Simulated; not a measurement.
# Ca: which structure is lowest, part 2 of 2

Aim: relax 2 candidate structures of Ca by the same steps and rank them by energy.

DFT PBEsol, scalar-relativistic, plane waves, PAW.

**7. The relaxation (candidate B)**


Contents of input.yaml:

```yaml
crystal:
  lattice:
    - [2.1049139922, 1.21527266, 2.7181367751]
    - [-2.1049139922, 1.21527266, 2.7181367751]
    - [0.0, -2.43054532, 2.7181367751]
  atoms:
    - { symbol: Ca, position: [0.0, 0.0, 0.0] }
basis:
  ecutwfc: 420
kpoints:
  mp_grid: { grid: [18, 18, 18] }
hamiltonian:
  xc: pbesol
scf:
  occupations: { method: gaussian, width: 0.1 }
output:
  forces: true
  stress: true
  eigenvalues: true
relax:
  adjacent_minimum: "off"
  f_tol: 0.01
  max_steps: 80
  cell: { stress_tol: 0.05 }
```

What it wrote:

```text
Warning: RAYON_NUM_THREADS=1 ignored (pool sized by the plan → 1); use --threads N
Engine: dft, x86_64-unknown-linux-gnu
Pseudopotentials: kind: paw
Pseudopotential: Ca, paw, valence charge 10, recommended cutoff 420 eV (normal), Ca.paw
Functional definition: PBEsol
  exchange = pbesol_x
  correlation = pbesol_c
Crystal: 1 atoms, lattice volume = 41.719 Å³
Basis set: ecut = 420 eV, 765 PW (Γ), exchange–correlation on 50×50×50 points (8 copies of the dense FFT grid, shifted against one another)
Bands: 9, of which v1, the nominal top of the filled ones, is band 5 counted from 1 (4 counted from 0)
Symmetry: 12 space group operations
Space group: R-3m (ITA 166), of the structure as read, at distance tolerance 3.5e-5 Å
k-points: 580 of 5832
Non-local potential: Ca, projectors of the file, l = 0: 3, l = 1: 2, l = 2: 2
PAW form: soft (Blöchl's): semilocal exchange-correlation on the pseudo side does not see the compensation charge
PAW frozen core: Ca, regenerated for the run's functional, and the local potential with it (the file was generated under x = pbe(κ = 0.804, μ = 0.2195149727645171), c = pbe(β = 0.06672455060314922))
PAW one-centre angular grid: Ca, 110 points (default); XC on 64 Gauss nodes
Initial density: superposition of atomic densities (neutral atoms: chi_scale 0, normalization atom), corrected by the library's trained network
Initial wavefunctions: pseudopotential atomic-orbital guess
Functional: x = pbesol(κ = 0.804, μ = 0.12345679012345678), c = pbesol(β = 0.046)
SCF iter   1: F=—  HF=-1793.615344 eV  |F-HF|=—  |Δ(HF+E_count)|=         —  Δρ=2.66e-3  dr2=3.87e-3  ethr=1.77e-3  ⟨swp⟩=6.0  Hψ=43449  notcnv=0
preconditioner: auto → none  [metal: Δε(μ)=0.004 eV  Ē_g=3.526 eV  σ=0.100 eV  W_gap=0.02  n_scr=6 (ndim 8)  ℏωp=8.1 eV  f_vac=0.000  D(μ)=1.22/eV (n_scr^D=6)  sad-step TF]
SCF iter   2: F=—  HF=-1793.614609 eV  |F-HF|=—  |Δ(HF+E_count)|=   7.35e-4  Δρ=1.41e-3  dr2=1.29e-3  ethr=3.87e-5  ⟨swp⟩=1.2  Hψ=10255  notcnv=0
SCF iter   3: F=—  HF=-1793.614326 eV  |F-HF|=—  |Δ(HF+E_count)|=   2.82e-4  Δρ=1.93e-4  dr2=3.08e-5  ethr=1.29e-5  ⟨swp⟩=2.4  Hψ=7136  notcnv=0
SCF iter   4: F=—  HF=-1793.614321 eV  |F-HF|=—  |Δ(HF+E_count)|=   5.69e-6  Δρ=2.52e-5  dr2=3.20e-7  ethr=3.08e-7  ⟨swp⟩=2.3  Hψ=6516  notcnv=0
iter 5 did not close the SCF: its close was put off for the readings that it lacked (scf_convergence_deferred on its scf_iter line)
SCF iter   5: F=-1793.614320 eV  HF=-1793.614320 eV  |F-HF|=4.01e-10  |Δ(HF+E_count)|=   8.31e-8  Δρ=1.74e-6  dr2=1.20e-9  ethr=3.20e-9  ⟨swp⟩=2.4  Hψ=7976  notcnv=0
SCF iter   6: F=-1793.614320 eV  HF=-1793.614320 eV  |F-HF|=8.19e-12  |Δ(HF+E_count)|=  1.98e-10  Δρ=2.79e-7  dr2=2.13e-11  ethr=1.20e-11  ⟨swp⟩=1.2  Hψ=16314  notcnv=0
the search or the solves at the SCF's close seem to have found levels that the self-consistency loop had missed (the run counts 1). By its estimate they hold under 1e-12 electrons; where the run keeps them, the occupations were computed again with them
SCF 1 converged in 6 iterations: F = -1793.614320 eV  dr2 = 2.13e-11
relax step   1: F+E_penalty+E_count = -1793.61432043 eV  Δ(F+E_penalty+E_count) = +0.000e0 eV  max|allowed force component| = 0.000e0 eV/Å  Δτ_max = 0.0000 Å  P = -0.251 GPa  Ω = 41.719 Å³  (6 SCF iters, dr2 threshold 1.00e-7 eV, accepted)
Crystal: 1 atoms, lattice volume = 41.368 Å³
Basis set: ecut = 420 eV, 807 PW (Γ), exchange–correlation on 50×50×50 points (8 copies of the dense FFT grid, shifted against one another)
Initial density: handed on by an earlier stage of this run
Initial wavefunctions: those handed on with the density
iter 1 solved again at ethr=3.66e-6 eV; its pass at ethr=3.10e-3 eV (dr2=3.66e-4 eV) is discarded
SCF iter   1: F=—  HF=-1793.670038 eV  |F-HF|=—  |Δ(HF+E_count)|=         —  Δρ=8.95e-4  dr2=3.50e-4  ethr=3.66e-6  ⟨swp⟩=2.4  Hψ=49673  notcnv=0
preconditioner: auto → none  [metal: Δε(μ)=0.003 eV  Ē_g=3.525 eV  σ=0.100 eV  W_gap=0.01  n_scr=6 (ndim 8)  ℏωp=8.2 eV  f_vac=0.000  D(μ)=1.14/eV (n_scr^D=8)]
SCF iter   2: F=—  HF=-1793.670126 eV  |F-HF|=—  |Δ(HF+E_count)|=   8.76e-5  Δρ=4.70e-4  dr2=8.88e-5  ethr=3.50e-6  ⟨swp⟩=1.0  Hψ=5220  notcnv=0
SCF iter   3: F=—  HF=-1793.670161 eV  |F-HF|=—  |Δ(HF+E_count)|=   3.58e-5  Δρ=4.43e-5  dr2=7.16e-7  ethr=8.88e-7  ⟨swp⟩=1.2  Hψ=5779  notcnv=0
SCF iter   4: F=-1793.670161 eV  HF=-1793.670161 eV  |F-HF|=2.91e-10  |Δ(HF+E_count)|=   5.74e-7  Δρ=3.84e-6  dr2=4.42e-9  ethr=1.00e-9  ⟨swp⟩=5.7  Hψ=29992  notcnv=0
SCF 2 converged in 4 iterations: F = -1793.670161 eV  dr2 = 4.42e-9
relax step   2: F+E_penalty+E_count = -1793.67016092 eV  Δ(F+E_penalty+E_count) = -5.584e-2 eV  max|allowed force component| = 0.000e0 eV/Å  Δτ_max = 0.0000 Å  P = -0.196 GPa  Ω = 41.368 Å³  energy of the carried Pulay correction = +2.324e-6 eV  (4 SCF iters, dr2 threshold 1.00e-7 eV, accepted)
Crystal: 1 atoms, lattice volume = 40.597 Å³
Basis set: ecut = 420 eV, 783 PW (Γ), exchange–correlation on 50×50×50 points (8 copies of the dense FFT grid, shifted against one another)
iter 1 solved again at ethr=5.58e-6 eV; its pass at ethr=3.10e-3 eV (dr2=5.58e-4 eV) is discarded
SCF iter   1: F=—  HF=-1793.716850 eV  |F-HF|=—  |Δ(HF+E_count)|=         —  Δρ=1.13e-3  dr2=5.60e-4  ethr=5.58e-6  ⟨swp⟩=2.2  Hψ=50387  notcnv=0
preconditioner: auto → none  [metal: Δε(μ)=0.010 eV  Ē_g=3.586 eV  σ=0.100 eV  W_gap=0.05  n_scr=8 (ndim 8)  ℏωp=8.2 eV  f_vac=0.000  D(μ)=1.22/eV (n_scr^D=14)]
SCF iter   2: F=—  HF=-1793.716956 eV  |F-HF|=—  |Δ(HF+E_count)|=   1.07e-4  Δρ=5.88e-4  dr2=1.37e-4  ethr=5.58e-6  ⟨swp⟩=1.0  Hψ=5220  notcnv=0
SCF iter   3: F=—  HF=-1793.717003 eV  |F-HF|=—  |Δ(HF+E_count)|=   4.69e-5  Δρ=5.83e-5  dr2=1.14e-6  ethr=1.37e-6  ⟨swp⟩=1.0  Hψ=5229  notcnv=0
SCF iter   4: F=—  HF=-1793.717003 eV  |F-HF|=—  |Δ(HF+E_count)|=   5.20e-7  Δρ=8.74e-6  dr2=1.34e-8  ethr=1.00e-9  ⟨swp⟩=6.5  Hψ=32918  notcnv=0
SCF iter   5: F=-1793.717003 eV  HF=-1793.717003 eV  |F-HF|=1.57e-10  |Δ(HF+E_count)|=   1.25e-8  Δρ=1.28e-6  dr2=2.37e-10  ethr=1.34e-10  ⟨swp⟩=1.7  Hψ=15756  notcnv=0
SCF 3 converged in 5 iterations: F = -1793.717003 eV  dr2 = 2.37e-10
relax step   3: F+E_penalty+E_count = -1793.71700279 eV  Δ(F+E_penalty+E_count) = -4.684e-2 eV  max|allowed force component| = 0.000e0 eV/Å  Δτ_max = 0.0000 Å  P = +0.025 GPa  Ω = 40.597 Å³  energy of the carried Pulay correction = +6.958e-6 eV  (5 SCF iters, dr2 threshold 1.00e-7 eV, accepted)
Crystal: 1 atoms, lattice volume = 40.074 Å³
Basis set: ecut = 420 eV, 773 PW (Γ), exchange–correlation on 50×50×50 points (8 copies of the dense FFT grid, shifted against one another)
iter 1 solved again at ethr=6.59e-6 eV; its pass at ethr=3.10e-3 eV (dr2=6.59e-4 eV) is discarded
SCF iter   1: F=—  HF=-1793.734016 eV  |F-HF|=—  |Δ(HF+E_count)|=         —  Δρ=1.22e-3  dr2=6.51e-4  ethr=6.59e-6  ⟨swp⟩=2.1  Hψ=49463  notcnv=0
preconditioner: auto → none  [metal: Δε(μ)=0.001 eV  Ē_g=3.626 eV  σ=0.100 eV  W_gap=0.01  n_scr=8 (ndim 8)  ℏωp=8.3 eV  f_vac=0.000  D(μ)=1.49/eV (n_scr^D=14)]
SCF iter   2: F=—  HF=-1793.734120 eV  |F-HF|=—  |Δ(HF+E_count)|=   1.04e-4  Δρ=6.21e-4  dr2=1.46e-4  ethr=6.51e-6  ⟨swp⟩=1.0  Hψ=5220  notcnv=0
SCF iter   3: F=—  HF=-1793.734169 eV  |F-HF|=—  |Δ(HF+E_count)|=   4.91e-5  Δρ=5.08e-5  dr2=7.33e-7  ethr=1.46e-6  ⟨swp⟩=1.0  Hψ=5220  notcnv=0
SCF iter   4: F=—  HF=-1793.734169 eV  |F-HF|=—  |Δ(HF+E_count)|=   2.65e-7  Δρ=1.08e-5  dr2=3.33e-8  ethr=1.00e-9  ⟨swp⟩=6.5  Hψ=33267  notcnv=0
SCF iter   5: F=-1793.734169 eV  HF=-1793.734169 eV  |F-HF|=2.73e-11  |Δ(HF+E_count)|=   2.04e-9  Δρ=1.25e-6  dr2=3.71e-10  ethr=3.33e-10  ⟨swp⟩=2.0  Hψ=18037  notcnv=0
SCF 4 converged in 5 iterations: F = -1793.734169 eV  dr2 = 3.71e-10
relax step   4: F+E_penalty+E_count = -1793.73416881 eV  Δ(F+E_penalty+E_count) = -1.717e-2 eV  max|allowed force component| = 0.000e0 eV/Å  Δτ_max = 0.0000 Å  P = +0.211 GPa  Ω = 40.074 Å³  energy of the carried Pulay correction = +1.033e-5 eV  (5 SCF iters, dr2 threshold 1.00e-7 eV, accepted)
Crystal: 1 atoms, lattice volume = 40.350 Å³
Basis set: ecut = 420 eV, 761 PW (Γ), exchange–correlation on 50×50×50 points (8 copies of the dense FFT grid, shifted against one another)
iter 1 solved again at ethr=3.91e-7 eV; its pass at ethr=3.10e-3 eV (dr2=3.91e-5 eV) is discarded
SCF iter   1: F=—  HF=-1793.734895 eV  |F-HF|=—  |Δ(HF+E_count)|=         —  Δρ=2.64e-4  dr2=3.32e-5  ethr=3.91e-7  ⟨swp⟩=2.9  Hψ=47718  notcnv=0
preconditioner: auto → none  [metal: Δε(μ)=0.004 eV  Ē_g=3.619 eV  σ=0.100 eV  W_gap=0.02  n_scr=8 (ndim 8)  ℏωp=8.3 eV  f_vac=0.000  D(μ)=1.52/eV (n_scr^D=14)]
SCF iter   2: F=—  HF=-1793.734897 eV  |F-HF|=—  |Δ(HF+E_count)|=   2.20e-6  Δρ=1.32e-4  dr2=6.82e-6  ethr=3.32e-7  ⟨swp⟩=1.0  Hψ=5220  notcnv=0
SCF iter   3: F=-1793.734899 eV  HF=-1793.734899 eV  |F-HF|=1.80e-8  |Δ(HF+E_count)|=   1.84e-6  Δρ=1.62e-5  dr2=7.80e-8  ethr=1.00e-9  ⟨swp⟩=4.2  Hψ=22901  notcnv=0
SCF 5 converged in 3 iterations: F = -1793.734899 eV  dr2 = 7.80e-8
relax step   5: F+E_penalty+E_count = -1793.73489906 eV  Δ(F+E_penalty+E_count) = -7.302e-4 eV  max|allowed force component| = 0.000e0 eV/Å  Δτ_max = 0.0000 Å  P = +0.080 GPa  Ω = 40.350 Å³  energy of the carried Pulay correction = +8.974e-6 eV  (3 SCF iters, dr2 threshold 1.00e-7 eV, accepted)
Crystal: 1 atoms, lattice volume = 40.524 Å³
Basis set: ecut = 420 eV, 803 PW (Γ), exchange–correlation on 50×50×50 points (8 copies of the dense FFT grid, shifted against one another)
iter 1 solved again at ethr=1.22e-7 eV; its pass at ethr=3.10e-3 eV (dr2=1.22e-5 eV) is discarded
SCF iter   1: F=—  HF=-1793.734962 eV  |F-HF|=—  |Δ(HF+E_count)|=         —  Δρ=9.66e-5  dr2=4.23e-6  ethr=1.22e-7  ⟨swp⟩=3.4  Hψ=46776  notcnv=0
preconditioner: auto → none  [metal: Δε(μ)=0.004 eV  Ē_g=3.612 eV  σ=0.100 eV  W_gap=0.02  n_scr=8 (ndim 8)  ℏωp=8.2 eV  f_vac=0.000  D(μ)=1.52/eV (n_scr^D=14)]
SCF iter   2: F=—  HF=-1793.734962 eV  |F-HF|=—  |Δ(HF+E_count)|=   3.12e-7  Δρ=4.97e-5  dr2=8.93e-7  ethr=4.23e-8  ⟨swp⟩=1.3  Hψ=5756  notcnv=0
SCF iter   3: F=-1793.734962 eV  HF=-1793.734962 eV  |F-HF|=1.56e-9  |Δ(HF+E_count)|=   2.54e-7  Δρ=7.27e-6  dr2=1.57e-8  ethr=4.67e-10  ⟨swp⟩=3.1  Hψ=18731  notcnv=0
SCF 6 converged in 3 iterations: F = -1793.734962 eV  dr2 = 1.57e-8
relax step   6: F+E_penalty+E_count = -1793.73496224 eV  Δ(F+E_penalty+E_count) = -6.318e-5 eV  max|allowed force component| = 0.000e0 eV/Å  Δτ_max = 0.0000 Å  P = -0.000 GPa  Ω = 40.524 Å³  energy of the carried Pulay correction = +8.092e-6 eV  (3 SCF iters, dr2 threshold 4.67e-8 eV, accepted)
Basis set: ecut = 420 eV, 803 PW (Γ), exchange–correlation on 54×54×54 points (8 copies of the dense FFT grid, shifted against one another)
Initial wavefunctions: pseudopotential atomic-orbital guess (no wavefunctions were taken with the density)
iter 1 solved again at ethr=3.98e-8 eV; its pass at ethr=3.10e-3 eV (dr2=3.98e-6 eV) is discarded
SCF iter   1: F=—  HF=-1793.735517 eV  |F-HF|=—  |Δ(HF+E_count)|=         —  Δρ=1.26e-4  dr2=1.00e-6  ethr=3.98e-8  ⟨swp⟩=3.4  Hψ=59341  notcnv=0
preconditioner: auto → none  [metal: Δε(μ)=0.004 eV  Ē_g=3.611 eV  σ=0.100 eV  W_gap=0.02  n_scr=8 (ndim 8)  ℏωp=8.2 eV  f_vac=0.000  D(μ)=1.52/eV (n_scr^D=14)]
SCF iter   2: F=—  HF=-1793.735518 eV  |F-HF|=—  |Δ(HF+E_count)|=   2.97e-7  Δρ=6.01e-5  dr2=2.02e-7  ethr=1.00e-8  ⟨swp⟩=2.0  Hψ=7530  notcnv=0
SCF iter   3: F=—  HF=-1793.735518 eV  |F-HF|=—  |Δ(HF+E_count)|=   3.35e-7  Δρ=5.13e-6  dr2=1.98e-9  ethr=2.02e-9  ⟨swp⟩=2.5  Hψ=8021  notcnv=0
SCF iter   4: F=—  HF=-1793.735518 eV  |F-HF|=—  |Δ(HF+E_count)|=   4.31e-9  Δρ=1.03e-6  dr2=1.14e-10  ethr=1.98e-11  ⟨swp⟩=2.0  Hψ=8166  notcnv=0
SCF iter   5: F=-1793.735518 eV  HF=-1793.735518 eV  |F-HF|=4.55e-12  |Δ(HF+E_count)|=  1.94e-10  Δρ=1.34e-7  dr2=1.91e-12  ethr=1.00e-12  ⟨swp⟩=5.2  Hψ=19052  notcnv=0
SCF 7 converged in 5 iterations: F = -1793.735518 eV  dr2 = 1.91e-12
relax step   7: F+E_penalty+E_count = -1793.73551809 eV  Δ(F+E_penalty+E_count) = -5.558e-4 eV  max|allowed force component| = 0.000e0 eV/Å  Δτ_max = 0.0000 Å  P = +0.028 GPa  Ω = 40.524 Å³  stress off target by 7.77e-2 GPa  SCF on the basis re-selected at this cell (its energy is not comparable with the rows above)  (5 SCF iters)
basis re-selected at this cell: Δ(F+E_penalty+E_count) = -5.558e-4 eV, ΔP = +0.028 GPa vs the last step (what re-selecting the basis moved, of the pressure what is left beyond the Pulay correction that the steps carried, after the strain that the cell walked since its last selection, with what the two solves' SCF thresholds leave and, on support functions, any second-order correction that the steps lacked; it is no measure of the basis error at this ecutwfc). The dense FFT grid was sized anew with the basis: this SCF ran on 27×27×27 points, the steps before it on 25×25×25, so part of this shift can come from that change (see relax.cell in the input reference). This SCF's stress stands 7.77e-2 GPa from its target on what of the cell is left free (relax.cell.stress_tol is 5.00e-2 GPa) and its largest allowed force component is 0.00e0 eV/Å (relax.f_tol is 1.00e-2 eV/Å): not within both, so this SCF does not close the relaxation
Crystal: 1 atoms, lattice volume = 40.581 Å³
Basis set: ecut = 420 eV, 821 PW (Γ), exchange–correlation on 54×54×54 points (8 copies of the dense FFT grid, shifted against one another)
iter 1 solved again at ethr=7.65e-8 eV; its pass at ethr=3.10e-3 eV (dr2=7.65e-6 eV) is discarded
SCF iter   1: F=—  HF=-1793.735539 eV  |F-HF|=—  |Δ(HF+E_count)|=         —  Δρ=5.25e-5  dr2=1.26e-6  ethr=7.65e-8  ⟨swp⟩=3.5  Hψ=45137  notcnv=0
SCF iter   2: F=—  HF=-1793.735540 eV  |F-HF|=—  |Δ(HF+E_count)|=   1.05e-6  Δρ=2.67e-5  dr2=2.74e-7  ethr=1.26e-8  ⟨swp⟩=1.0  Hψ=5223  notcnv=0
SCF iter   3: F=-1793.735540 eV  HF=-1793.735540 eV  |F-HF|=4.88e-10  |Δ(HF+E_count)|=   8.90e-8  Δρ=2.81e-6  dr2=2.26e-9  ethr=1.51e-10  ⟨swp⟩=3.2  Hψ=18767  notcnv=0
SCF 8 converged in 3 iterations: F = -1793.735540 eV  dr2 = 2.26e-9
relax step   8: F+E_penalty+E_count = -1793.73554046 eV  Δ(F+E_penalty+E_count) = -2.237e-5 eV  max|allowed force component| = 0.000e0 eV/Å  Δτ_max = 0.0000 Å  P = +0.003 GPa  Ω = 40.581 Å³  energy of the carried Pulay correction = -3.046e-7 eV  (3 SCF iters, dr2 threshold 1.51e-8 eV, accepted)
iter 1 solved again at ethr=3.32e-8 eV; its pass at ethr=3.10e-3 eV (dr2=3.32e-6 eV) is discarded
SCF iter   1: F=—  HF=-1793.735541 eV  |F-HF|=—  |Δ(HF+E_count)|=         —  Δρ=3.80e-6  dr2=2.45e-9  ethr=3.32e-8  ⟨swp⟩=3.3  Hψ=59455  notcnv=0
preconditioner: auto → none  [metal: Δε(μ)=0.003 eV  Ē_g=3.611 eV  σ=0.100 eV  W_gap=0.02  n_scr=8 (ndim 8)  ℏωp=8.2 eV  f_vac=0.000  D(μ)=1.52/eV (n_scr^D=14)]
SCF iter   2: F=—  HF=-1793.735541 eV  |F-HF|=—  |Δ(HF+E_count)|=   5.83e-7  Δρ=1.69e-6  dr2=2.99e-10  ethr=2.45e-11  ⟨swp⟩=2.0  Hψ=7806  notcnv=0
SCF iter   3: F=—  HF=-1793.735541 eV  |F-HF|=—  |Δ(HF+E_count)|=   3.35e-9  Δρ=5.17e-7  dr2=3.16e-11  ethr=2.99e-12  ⟨swp⟩=1.1  Hψ=5392  notcnv=0
SCF iter   4: F=-1793.735541 eV  HF=-1793.735541 eV  |F-HF|=6.82e-13  |Δ(HF+E_count)|=  2.96e-10  Δρ=2.07e-8  dr2=2.04e-14  ethr=1.00e-12  ⟨swp⟩=5.6  Hψ=23115  notcnv=0
SCF 9 converged in 4 iterations: F = -1793.735541 eV  dr2 = 2.04e-14
relax step   9: F+E_penalty+E_count = -1793.73554076 eV  Δ(F+E_penalty+E_count) = -3.049e-7 eV  max|allowed force component| = 0.000e0 eV/Å  Δτ_max = 0.0000 Å  P = +0.003 GPa  Ω = 40.581 Å³  stress off target by 3.97e-3 GPa  SCF on the basis re-selected at this cell (its energy is not comparable with the rows above)  (4 SCF iters)
basis re-selected at this cell: Δ(F+E_penalty+E_count) = -3.049e-7 eV, ΔP = +0.000 GPa vs the last step (what re-selecting the basis moved, of the pressure what is left beyond the Pulay correction that the steps carried, after the strain that the cell walked since its last selection, with what the two solves' SCF thresholds leave and, on support functions, any second-order correction that the steps lacked; it is no measure of the basis error at this ecutwfc). This SCF's stress stands 3.97e-3 GPa from its target on what of the cell is left free (relax.cell.stress_tol is 5.00e-2 GPa) and its largest allowed force component is 0.00e0 eV/Å (relax.f_tol is 1.00e-2 eV/Å): within both
SCF converged after 4 iterations
Free energy (F): -1793.735541 eV
Harris-Foulkes:  -1793.735541 eV  (|F-HF|=6.82e-13)
Internal energy: -1793.727965 eV  (E = F + TS)
E sigma→0 (E₀):  -1793.731753 eV
Entropy (-TS):   -0.007575 eV (-7.575 meV/atom)
Fermi energy:    5.145180 eV
--- Per-component energies (eV) ---
  E_band       = -171.614960
  E_kinetic    = 275.521709
  E_local      = -837.073556  (includes V_loc(G=0)·N_el)
  E_nonlocal   = 64.725003
  E_hartree    = 279.150988
  E_xc         = -134.308286
  E_vxc        = -168.279969  (∫ρ·V_xc dr)
  E_paw        = -836.723881  (= ΣΔE_a)
  E_vpaw       = -64.810114  (= ΣTr[D̂ρ^β])
  E_aug_tail   = -0.000006  (compensation charges beyond the density's cutoff)
  E_ewald      = -605.138730
  E_core_change = 0.118794  (= ΣΔE_core)
  E_smearing   = -0.007575  (= −TS)
  E_closure    = -0.000000  (closes the sum)
  Σ components = -1793.735541   (vs F -1793.735541, Δ=0.00e0)
--- Forces (eV/Å), atoms counted from 1 ---
  atom   1  Ca     0.00000000     0.00000000    -0.00000000
  max |Σ_I F_I| component: 3.29e-32 eV/Å
--- Stress (GPa, compression-positive) ---
        0.002032      -0.000000       0.000000
       -0.000000       0.002032      -0.000000
       -0.000000      -0.000000       0.003972
  P = ⅓ Tr σ = 0.0027 GPa (0.027 kbar)
--- Band table (eV; the first three rows and the last of 580) ---
  k-point 0: bands = ["-36.6137", "-17.6019", "-17.6019", "-17.6019", "1.0474", "7.5257", "7.5257", "7.5261", "8.6539"]
  k-point 1: bands = ["-36.6132", "-17.6069", "-17.6026", "-17.6026", "1.1022", "7.4650", "7.5475", "7.5479", "8.6341"]
  k-point 2: bands = ["-36.6118", "-17.6212", "-17.6045", "-17.6045", "1.2646", "7.2951", "7.6041", "7.6045", "8.5884"]
  k-point 579: bands = ["-36.5970", "-17.7640", "-17.6242", "-17.6242", "4.1317", "5.0206", "7.4070", "7.4070", "9.3778"]
--- Relaxed structure (7 steps of the walk, 7 accepted, 2 SCFs on fresh bases) ---
  F+E_penalty+E_count = -1793.73554076 eV   max|allowed force component| = 0.000e0 eV/Å   (the final SCF, on the basis selected at the relaxed cell)
  cell:  # Å, volume = 40.5807 Å³
    - [1.9286715046100626, 1.11351901236498, 3.1492870402386637]
    - [-1.9286715046100626, 1.11351901236498, 3.1492870402386637]
    - [1.5066703828585626e-17, -2.22703802472996, 3.1492870402386637]
  atoms:
    - { symbol: Ca, position: [0.0, 0.0, 0.0] }
```

Run time: 2.4 min. Hardware: 1 thread of an x86-64 CPU, shared host; peak memory 0.57 GiB.

Step by step:

```
step  E - E(step 1) (eV/cell)  largest force component (eV/Å)  pressure (GPa)  volume (Å³)
   1                   0.0000                          0.0000           -0.25        41.72
   2                  -0.0558                          0.0000           -0.20        41.37
   3                  -0.1027                          0.0000            0.03        40.60
   4                  -0.1198                          0.0000            0.21        40.07
   5                  -0.1206                          0.0000            0.08        40.35
   6                  -0.1206                          0.0000            0.00        40.52
   7                  -0.1212                          0.0000            0.03        40.52
   8                  -0.1212                          0.0000            0.00        40.58
   9                  -0.1212                          0.0000            0.00        40.58
```

Step 1 is the start. Steps 7, 9 each repeat the geometry before them on a plane-wave basis chosen anew, so the energy can jump there without any move.

Lengths and angles in the start's conventional setting:

|  | before | after | change |
| --- | --- | --- | --- |
| a (Å) | 4.210 | 3.857 | -8.4 % |
| b (Å) | 4.210 | 3.857 | -8.4 % |
| c (Å) | 8.154 | 9.448 | +15.9 % |
| volume (Å³/atom) | 41.72 | 40.58 | -2.7 % |
| shortest distance (Å) | 3.646 | 3.857 | +5.8 % |
| space group (0.01 Å) | R-3m | Fm-3m | changed |

**8. Ranking**

This closing draws on all 2 parts. Changes of volume or cell count from the first structure of part 1.

```
candidate                               start  space group at the end  atoms  volume (Å³/atom)  energy above the lowest (meV/atom)  gap on the mesh (eV)
        B  alpha-mercury type (R-3m, No. 166)                   Fm-3m      1             40.58                                 0.0                  0.00
        A           bcc type (Im-3m, No. 229)                   Im-3m      1             40.46                                16.7                  0.00
```

In words: B (Fm-3m) is lowest, 17 meV/atom under A. The ranking holds among these candidates alone. Candidate B ended in another space group than at the start: R-3m to Fm-3m.
